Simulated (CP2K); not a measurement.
**CH5BO2 (SMILES COBO): AM1**

What is the energy change on altering one bond length of CH5BO2 at AM1? 

The calculation is run with CP2K 2026.2.

2 further runs of the same task are left out: 2 set aside as unsound or not needed.

## (1) The system as given

The species is CH5BO2 (9 atoms), meant as a singlet with charge 0. As SMILES, `COBO`. The coordinates come from a PBE0-D4/def2-TZVP relaxation. This is one conformer, not always the lowest.

Bond lengths: C1–O2 1.410 Å, O2–B3 1.356 Å, B3–O4 1.356 Å, C1–H5 1.094 Å, C1–H6 1.092 Å, C1–H7 1.092 Å, B3–H8 1.199 Å, O4–H9 0.962 Å. Some angles: C1–O2–B3 121.7°, O2–B3–O4 119.6°, O2–C1–H5 111.5°, O2–C1–H6 109.2°, O2–C1–H7 109.3°, O2–B3–H8 121.8°, O4–B3–H8 118.6°, B3–O4–H9 112.1°, H5–C1–H6 109.1°, H5–C1–H7 109.0°.

## (2) The energy at AM1

The input, molecule.xyz:

```xyz
9

C      0.281800     0.801900    -1.057400
O     -0.113500     0.454800     0.251000
B     -0.134900    -0.834100     0.671600
O     -0.524600    -1.118500     1.938500
H      0.568100    -0.079800    -1.637600
H      1.131400     1.486400    -1.006200
H     -0.544800     1.307500    -1.561700
H      0.183900    -1.738400    -0.047600
H     -0.758900    -0.326300     2.432200
```

The input, molecule.inp:

```
&GLOBAL
  PROJECT molecule
  RUN_TYPE ENERGY
  PRINT_LEVEL MEDIUM
&END GLOBAL

&FORCE_EVAL
  METHOD Quickstep
  &DFT
    CHARGE 0
    MULTIPLICITY 1
    # Quickstep
    &QS
      METHOD AM1
      EPS_DEFAULT 1.0E-10
      &SE
        &COULOMB
          CUTOFF [angstrom] 50
          RC_RANGE [angstrom] 0
        &END COULOMB
        &EXCHANGE
          CUTOFF [angstrom] 50
          RC_RANGE [angstrom] 0
        &END EXCHANGE
      &END SE
    &END QS
    &POISSON
      PERIODIC NONE
      POISSON_SOLVER ANALYTIC
    &END POISSON
    # self-consistent field
    &SCF
      SCF_GUESS ATOMIC
      EPS_SCF 1.0E-07
      MAX_SCF 40
      &OT ON
        MINIMIZER DIIS
        PRECONDITIONER FULL_ALL
      &END OT
      &OUTER_SCF
        EPS_SCF 1.0E-07
        MAX_SCF 10
      &END OUTER_SCF
    &END SCF
    &PRINT
      &MOMENTS
        PERIODIC F
        REFERENCE COM
        MAX_MOMENT 1
      &END MOMENTS
      &MO_CUBES
        NLUMO 5
        NHOMO -1
        WRITE_CUBE F
      &END MO_CUBES
      &HIRSHFELD OFF
      &END HIRSHFELD
    &END PRINT
  &END DFT
  # atoms, cell and kinds
  &SUBSYS
    &CELL
      ABC [angstrom] 11.9 13.2 14.1
      PERIODIC NONE
    &END CELL
    &TOPOLOGY
      COORD_FILE_NAME molecule.xyz
      COORD_FILE_FORMAT XYZ
      &CENTER_COORDINATES
      &END CENTER_COORDINATES
    &END TOPOLOGY
  &END SUBSYS
&END FORCE_EVAL
```

Run with:

```console
$ OMP_NUM_THREADS=1 cp2k.psmp -i molecule.inp > molecule.out 2>&1
```

The log of the run:

```text
CP2K| version string:                                       CP2K version 2026.2
 CP2K| Input file name                                              molecule.inp

 GLOBAL| Basis set file name                                           BASIS_SET
 GLOBAL| Potential file name                                           POTENTIAL
 GLOBAL| Coordinate file name                                       molecule.xyz
 GLOBAL| Method name                                                        CP2K
 GLOBAL| Project name                                                   molecule
 GLOBAL| Run type                                                         ENERGY
 GLOBAL| FFT library                                                       FFTW3
 GLOBAL| Diagonalization library                                       ScaLAPACK
 GLOBAL| Global print level                                               MEDIUM
 GLOBAL| Total number of message passing processes                             1
 GLOBAL| Number of threads for this process                                    1
 GLOBAL| CPU model name                     Intel(R) Xeon(R) Processor @ 2.70GHz

 CELL| Volume [angstrom^3]:                                          2214.828000
 CELL| Vector a [angstrom]:      11.900     0.000     0.000   |a| =    11.900000
 CELL| Vector b [angstrom]:       0.000    13.200     0.000   |b| =    13.200000
 CELL| Vector c [angstrom]:       0.000     0.000    14.100   |c| =    14.100000
 CELL| Angle (b,c), alpha [degree]:                                    90.000000
 CELL| Angle (a,c), beta  [degree]:                                    90.000000
 CELL| Angle (a,b), gamma [degree]:                                    90.000000
 CELL| Numerically orthorhombic:                                             YES
 CELL| Periodicity                                                          NONE

 GENERATE|  Preliminary Number of Bonds generated:                             0
 GENERATE|  Achieved consistency in connectivity generation.

                                   2008 - 2015

 SEMIEMPIRICAL|                             Coulomb Integral cutoff/taper values
 SEMIEMPIRICAL| Cutoff [a.u.]                                             94.486
 SEMIEMPIRICAL| Taper  [a.u.]                                             94.486
 SEMIEMPIRICAL| Range  [a.u.]                                              0.000

 SEMIEMPIRICAL|                            Exchange Integral cutoff/taper values
 SEMIEMPIRICAL| Cutoff [a.u.]                                             94.486
 SEMIEMPIRICAL| Taper  [a.u.]                                             94.486
 SEMIEMPIRICAL| Range  [a.u.]                                              0.000

 ATOMIC KIND INFORMATION

  1. Atomic kind: C                                     Number of atoms:       1

     Orbital Basis Set                                             Carbon_STO-6G

       Number of orbital shell sets:                                           2
       Number of orbital shells:                                               2
       Number of primitive Cartesian functions:                               12
       Number of Cartesian basis functions:                                    4
       Number of spherical basis functions:                                    4
       Norm type:                                                              2

     AE Potential information for                                         Carbon
       Gaussian exponent of the core charge distribution:               3.373250
       Electronic configuration (s p d ...):                       2   2   0   0

  2. Atomic kind: O                                     Number of atoms:       2

     Orbital Basis Set                                             Oxygen_STO-6G

       Number of orbital shell sets:                                           2
       Number of orbital shells:                                               2
       Number of primitive Cartesian functions:                               12
       Number of Cartesian basis functions:                                    4
       Number of spherical basis functions:                                    4
       Norm type:                                                              2

     AE Potential information for                                         Oxygen
       Gaussian exponent of the core charge distribution:               3.753049
       Electronic configuration (s p d ...):                       2   4   0   0

  3. Atomic kind: B                                     Number of atoms:       1

     Orbital Basis Set                                              Boron_STO-6G

       Number of orbital shell sets:                                           2
       Number of orbital shells:                                               2
       Number of primitive Cartesian functions:                               12
       Number of Cartesian basis functions:                                    4
       Number of spherical basis functions:                                    4
       Norm type:                                                              2

     AE Potential information for                                          Boron
       Gaussian exponent of the core charge distribution:               2.974420
       Electronic configuration (s p d ...):                       2   1   0   0

  4. Atomic kind: H                                     Number of atoms:       5

     Orbital Basis Set                                           Hydrogen_STO-6G

       Number of orbital shell sets:                                           1
       Number of orbital shells:                                               1
       Number of primitive Cartesian functions:                                6
       Number of Cartesian basis functions:                                    1
       Number of spherical basis functions:                                    1
       Norm type:                                                              2

     AE Potential information for                                       Hydrogen
       Gaussian exponent of the core charge distribution:              12.500000
       Electronic configuration (s p d ...):                       1   0   0   0

 MOLECULE KIND INFORMATION

 All atoms are their own molecule, skipping detailed information

 TOTAL NUMBERS AND MAXIMUM NUMBERS

  Total number of            - Atomic kinds:                                   4
                             - Atoms:                                          9
                             - Shell sets:                                    13
                             - Shells:                                        13
                             - Primitive Cartesian functions:                 78
                             - Cartesian basis functions:                     21
                             - Spherical basis functions:                     21

  Maximum angular momentum of the orbital basis functions:                     1

 MODULE QUICKSTEP: ATOMIC COORDINATES IN ANGSTROM

   Atom Kind Element         X             Y             Z       Z(eff)     Mass
      1    1 C     6      6.045550      7.527900      5.595300   4.0000  12.0107
      2    2 O     8      5.650250      7.180800      6.903700   6.0000  15.9994
      3    3 B     5      5.628850      5.891900      7.324300   3.0000  10.8110
      4    2 O     8      5.239150      5.607500      8.591200   6.0000  15.9994
      5    4 H     1      6.331850      6.646200      5.015100   1.0000   1.0079
      6    4 H     1      6.895150      8.212400      5.646500   1.0000   1.0079
      7    4 H     1      5.218950      8.033500      5.091000   1.0000   1.0079
      8    4 H     1      5.947650      4.987600      6.605100   1.0000   1.0079
      9    4 H     1      5.004850      6.399700      9.084900   1.0000   1.0079

 SCF PARAMETERS         Density guess:                                    ATOMIC
                        --------------------------------------------------------
                        max_scf:                                              40
                        max_scf_history:                                       0
                        max_diis:                                              4
                        --------------------------------------------------------
                        eps_scf:                                        1.00E-07
                        eps_scf_history:                                0.00E+00
                        eps_diis:                                       0.00E+00
                        eps_eigval:                                     1.00E-05
                        --------------------------------------------------------
                        level_shift [a.u.]:                             0.000000
                        --------------------------------------------------------
                        Outer loop SCF in use
                        No variables optimised in outer loop
                        eps_scf                                         1.00E-07
                        max_scf                                               10
                        No outer loop optimization
                        step_size                                       5.00E-01

 PW_GRID| Information for grid number                                          1
 PW_GRID| Cutoff [a.u.]                                                      1.0
 PW_GRID| spherical cutoff:                                                   NO
 PW_GRID|   Bounds   1             -6       5                Points:          12
 PW_GRID|   Bounds   2             -6       5                Points:          12
 PW_GRID|   Bounds   3             -6       5                Points:          12
 PW_GRID| Volume element (a.u.^3)   8.650         Volume (a.u.^3)     14946.4004
 PW_GRID| Grid span                                                    FULLSPACE

 POISSON| Solver                                                        ANALYTIC
 POISSON| Periodicity                                                       NONE

 Extrapolation method: initial_guess

 Number of electrons:                                                         24
 Number of occupied orbitals:                                                 12
 Number of molecular orbitals:                                                12

 Number of orbital functions:                                                 21
 Number of independent orbital functions:                                     21

 SCF WAVEFUNCTION OPTIMIZATION

  ----------------------------------- OT ---------------------------------------
  Minimizer      : DIIS                : direct inversion
                                         in the iterative subspace
                                         using   7 DIIS vectors
                                         safer DIIS on
  Preconditioner : FULL_ALL            : diagonalization, state selective
  Precond_solver : DEFAULT
  stepsize       :    0.15000000                  energy_gap     :    0.08000000
  eps_taylor     :   0.10000E-15                  max_taylor     :             4
  ----------------------------------- OT ---------------------------------------

  Step     Update method      Time    Convergence         Total energy    Change
  ------------------------------------------------------------------------------
     1 OT DIIS     0.15E+00    0.0     0.33626244       -27.9245133026 -2.79E+01
     2 OT DIIS     0.15E+00    0.0     0.24719799       -31.2057216727 -3.28E+00
     3 OT DIIS     0.15E+00    0.0     0.20452641       -32.1692082764 -9.63E-01
     4 OT DIIS     0.15E+00    0.0     0.16519426       -32.7278272073 -5.59E-01
     5 OT DIIS     0.15E+00    0.0     0.20201457       -32.9462643588 -2.18E-01
     6 OT DIIS     0.15E+00    0.0     0.15596635       -33.1010114157 -1.55E-01
[... 32 lines of this table left out ...]
    39 OT DIIS     0.15E+00    0.0     0.00020008       -33.4445607474 -9.39E-07
    40 OT DIIS     0.15E+00    0.0     0.00018872       -33.4445615216 -7.74E-07

  Leaving inner SCF loop after reaching    40 steps.

  Core-core repulsion energy [eV]:                           1510.13944676758501
  Core Hamiltonian energy [eV]:                             -1471.97645736082222
  Two-electron integral energy [eV]:                        -1896.47158177291885
  Electronic energy [eV]:                                   -2420.21224824728188

  Total energy [eV]:                                         -910.07280147969675

  Atomic reference energy [eV]:                               903.47146052528865
  Heat of formation [kcal/mol]:                              -152.23055089499823

  outer SCF iter =    1 RMS gradient =   0.19E-03 energy =        -33.4445615216

  ----------------------------------- OT ---------------------------------------
  Minimizer      : DIIS                : direct inversion
                                         in the iterative subspace
                                         using   7 DIIS vectors
                                         safer DIIS on
  Preconditioner : FULL_ALL            : diagonalization, state selective
  Precond_solver : DEFAULT
  stepsize       :    0.15000000                  energy_gap     :    0.08000000
  eps_taylor     :   0.10000E-15                  max_taylor     :             4
  ----------------------------------- OT ---------------------------------------

  Step     Update method      Time    Convergence         Total energy    Change
  ------------------------------------------------------------------------------
     1 OT DIIS     0.15E+00    0.0     0.00045892       -33.4445621003 -5.79E-07
     2 OT DIIS     0.15E+00    0.0     0.00027486       -33.4445684512 -6.35E-06
     3 OT DIIS     0.15E+00    0.0     0.00004483       -33.4445720923 -3.64E-06
     4 OT DIIS     0.15E+00    0.0     0.00000893       -33.4445722003 -1.08E-07
     5 OT DIIS     0.15E+00    0.0     0.00000157       -33.4445722046 -4.37E-09
     6 OT DIIS     0.15E+00    0.0     0.00000034       -33.4445722048 -1.26E-10
     7 OT DIIS     0.15E+00    0.0     0.00000016       -33.4445722048 -5.22E-12
     8 OT DIIS     0.15E+00    0.0     0.00000003       -33.4445722048 -1.31E-12

  *** SCF run converged in     8 steps ***

  Core-core repulsion energy [eV]:                           1510.13944676758501
  Core Hamiltonian energy [eV]:                             -1472.08223371371810
  Two-electron integral energy [eV]:                        -1896.26061047211215
  Electronic energy [eV]:                                   -2420.21253894977417

  Total energy [eV]:                                         -910.07309218218927

  Atomic reference energy [eV]:                               903.47146052528865
  Heat of formation [kcal/mol]:                              -152.23725465426307

  outer SCF iter =    2 RMS gradient =   0.32E-07 energy =        -33.4445722048
  outer SCF loop converged in   2 iterations or   48 steps

 POPULATION ANALYSIS

  # Atom   Element   Kind        Atomic population                    Net charge
       1      C         1                 4.020633                     -0.020633
       2      O         2                 6.326438                     -0.326438
       4      O         2                 6.297253                     -0.297253
       3      B         3                 2.825103                      0.174897
       5      H         4                 0.939180                      0.060820
       6      H         4                 0.922939                      0.077061
       7      H         4                 0.923765                      0.076235
       8      H         4                 0.967268                      0.032732
       9      H         4                 0.777422                      0.222578
 # Total charge                          24.000000                     -0.000000

 SE_DIPOLE| Dipole type                                             non-periodic
 SE_DIPOLE| Moment [a.u.]          -0.13779641      -0.38690654       0.52981329
 SE_DIPOLE| Moment [Debye]         -0.35024350      -0.98341824       1.34665094
 SE_DIPOLE| Derivative [a.u.]       0.00000000       0.00000000       0.00000000

 *** WARNING in qs_scf_post_se.F:140 :: Printing of MO cube files not ***
 *** implemented for Semi-Empirical method.                           ***

 ENERGY| Total FORCE_EVAL ( QS ) energy [hartree]            -33.444572204765571

 MEMORY| Estimated peak process memory [MiB]                                 187

 -------------------------------------------------------------------------------
 ----                             MULTIGRID INFO                            ----
 -------------------------------------------------------------------------------
 total grid count     :          1806              cutoff [a.u.]            1.00

 -------------------------------------------------------------------------------
 -                                                                             -
 -                                T I M I N G                                  -
 -                                                                             -
 -------------------------------------------------------------------------------
 SUBROUTINE                       CALLS  ASD         SELF TIME        TOTAL TIME
                                MAXIMUM       AVERAGE  MAXIMUM  AVERAGE  MAXIMUM
 CP2K                                 1  1.0    0.008    0.008    0.889    0.889
 qs_energies                          1  2.0    0.000    0.000    0.867    0.867
 scf_env_do_scf                       1  3.0    0.000    0.000    0.860    0.860
 scf_env_do_scf_inner_loop           48  4.0    0.007    0.007    0.832    0.832
 qs_scf_new_mos                      48  5.0    0.001    0.001    0.748    0.748
 qs_scf_loop_do_ot                   48  6.0    0.001    0.001    0.747    0.747
 ot_scf_mini                         48  7.0    0.001    0.001    0.713    0.713
 dbcsr_multiply_generic            1043 10.3    0.040    0.040    0.633    0.633
 ot_mini                             48  8.0    0.001    0.001    0.470    0.470
 qs_ot_get_derivative                48  9.0    0.001    0.001    0.369    0.369
 make_m2s                          2086 11.3    0.022    0.022    0.312    0.312
 qs_ot_get_derivative_diag           39 10.0    0.002    0.002    0.238    0.238
 make_images                       2086 12.3    0.037    0.037    0.197    0.197
 qs_ot_get_p                         50  7.9    0.001    0.001    0.186    0.186
 multiply_cannon                   1043 11.3    0.065    0.065    0.138    0.138
 -------------------------------------------------------------------------------

 -------------------------------------------------------------------------------
```

It took 2.4 s on 1 thread of Intel Xeon at 2.70GHz, shared host; peak memory 0.19 GiB.

[end of part 1 of 2]
